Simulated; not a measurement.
# PaF2 (fluorite): a single-point run

Aim: a sound single-point run of PaF2 (fluorite). The structure is shown as the input types it.

Method: DFT PBEsol, scalar-relativistic, plane waves, PAW.

1 further run of the same task is left out (set aside as unsound or not needed).

### Step 1. The system as given

The structure is cubic, space group Fm-3m (No. 225). Conventional cell: a = 5.685 Å, b = 5.685 Å, c = 5.685 Å, α = 90.00°, β = 90.00°, γ = 90.00°. Around Pa (site symmetry m-3m) lie 8 F at 2.46 Å. F (site symmetry -43m) is surrounded by 4 Pa at 2.46 Å.

Structure file:

```cif
data_structure
_symmetry_space_group_name_H-M 'P 1'
_symmetry_Int_Tables_number 1
_cell_length_a 4.0201
_cell_length_b 4.0201
_cell_length_c 4.0201
_cell_angle_alpha 60.000
_cell_angle_beta 60.000
_cell_angle_gamma 60.000
_cell_volume 45.94
loop_
_atom_site_label
_atom_site_type_symbol
_atom_site_fract_x
_atom_site_fract_y
_atom_site_fract_z
_atom_site_occupancy
Pa1 Pa 0.00000 0.00000 0.00000 1
F1 F 0.25000 0.25000 0.25000 1
F2 F 0.75000 0.75000 0.75000 1
```

### Step 2. Input and run

The input, input.yaml:

```yaml
crystal:
  lattice:
    - [0.0, 2.8426057823, 2.8426057823]
    - [2.8426057823, 0.0, 2.8426057823]
    - [2.8426057823, 2.8426057823, 0.0]
  atoms:
    - { symbol: Pa, position: [0.0, 0.0, 0.0], spin: 2.0 }
    - { symbol: F, position: [0.25, 0.25, 0.25] }
    - { symbol: F, position: [0.75, 0.75, 0.75] }
basis:
  ecutwfc: 420
  ecutrho_ratio: 4
kpoints:
  mp_grid: { grid: [10, 10, 10] }
hamiltonian:
  xc: pbesol
scf:
  occupations: { method: gaussian, width: 0.05 }
  max_iter: 60
output:
  forces: true
  stress: true
magnetization:
  spin_polarized: true
  initial_magnetization: 15
```

Run with:

```bash
$ dft run input.yaml --threads 4 --pin off --max-ram 4096MiB --backend cpu --events-out ev --progress --plain --runs-dir out
```

What happens when this is run?

The program finished normally, with warnings (given moment on shells, seeded moment not kept). Its log warns: «where an SCF of this run starts from atoms to list the orders of its open shells, F (sites 1, 2, from 0) starts with 1.00 μB on its 2p shell ...»

The suspect setting: magnetization.initial_magnetization is 15. What could go wrong: unrealistic starting moment. The run ends with a total moment of 1.19 μB. It still converged here, which does not make the setting sound.

Run again and compare: delete magnetization.initial_magnetization (the default then holds).

Cost: two timed runs behind this (inputs of 3 atoms) took 1.3 s of wall time each, on 4 threads of AMD EPYC 9R45 (Zen 5). Of these: PBEsol single point, 1.3 s. The hosts were shared, and the program was a development build.
